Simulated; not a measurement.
**Monolayer of SiS2, 3 atoms, biaxial strain +6.0 %**

What do PBEsol, HSE06 and r²SCAN give for the perfect crystal in this cell, and at what cost?

All numbers are computed with an electronic-structure code (PAW, plane waves).

## 1. The system as built

3 atoms (1 Si, 2 S); a = 3.460 Å, b = 3.460 Å, c = 18.000 Å, α = 90.00°, β = 90.00°, γ = 120.00°.

The runs, in order: (2) PBEsol relaxation at a 9×9×1 mesh, on 7 threads of Arm Neoverse-V2; (3) HSE06 single point at a 6×6×1 mesh, on 7 threads of Arm Neoverse-V2; (4) r²SCAN single point at a 6×6×1 mesh, on 7 threads of Arm Neoverse-V2.

As a file:

```cif
data_structure
_symmetry_space_group_name_H-M 'P 1'
_symmetry_Int_Tables_number 1
_cell_length_a 3.4601
_cell_length_b 3.4601
_cell_length_c 18.0000
_cell_angle_alpha 90.000
_cell_angle_beta 90.000
_cell_angle_gamma 120.000
_cell_volume 186.63
loop_
_atom_site_label
_atom_site_type_symbol
_atom_site_fract_x
_atom_site_fract_y
_atom_site_fract_z
_atom_site_occupancy
Si1 Si 0.00000 0.00000 0.50000 1
S1 S 0.33333 0.66667 0.57341 1
S2 S 0.66667 0.33333 0.42659 1
```

## 2. Relaxing the atoms with PBEsol

The input, in.yaml:

```yaml
crystal:
  lattice:
    - [3.460142, 0.000000, 0.000000]
    - [-1.730071, 2.996570, 0.000000]
    - [0.000000, 0.000000, 18.000000]
  atoms:
    - { symbol: Si, position: [0.000000, 0.000000, 0.500000] }
    - { symbol: S, position: [0.333333, 0.666667, 0.573410] }
    - { symbol: S, position: [0.666667, 0.333333, 0.426590] }
kpoints:
  mp_grid: { grid: [9, 9, 1] }
hamiltonian:
  xc: pbesol
scf:
  occupations: { method: fermi_dirac, width: 0.01 }
relax:
  f_tol: 0.03
  max_steps: 80
  escape_saddle: false
  adjacent_minimum: "off"
output:
  forces: true
  eigenvalues: true
  populations: true
```

Started as:

```
> dft run in.yaml --threads 7 --pin off --max-ram 13300MiB --runs-dir r --events-out ev --progress --plain
```

Further steps of the session: HSE06 on the final geometry; Single point with r²SCAN.

**Question.** What will these runs give? Wanted: for each run, top filled to lowest empty; top filled below vacuum; energy.

**Answer**, as computed:

| level | time | k points | top filled to lowest empty (eV) | top filled below vacuum (eV) | energy (eV/atom) |
| --- | --- | --- | --- | --- | --- |
| PBEsol, relaxation | 1.3 s (7 CPU threads) | 9×9×1 | 1.49 | 6.88 | -797.6491 |
| HSE06 | 9.1 s (7 CPU threads) | 6×6×1 | 2.46 | 7.59 | -814.3124 |
| r²SCAN | 1 s (7 CPU threads) | 6×6×1 | 1.86 | 7.19 | -817.4458 |

```
     quantity                             value
   relaxation  3 recorded steps, 0.03 eV gained
largest shift      0.05 Å (S2 and others alike)
```

**In words.** The relaxation lowers the energy by 0.03 eV; the largest shift is 0.05 Å (S2 and others alike). At the same k points, r²SCAN gives a spacing 0.59 eV smaller than the 2.46 eV of HSE06. The relaxation ran on other k points, so part of any difference from the later rows can come from the mesh.
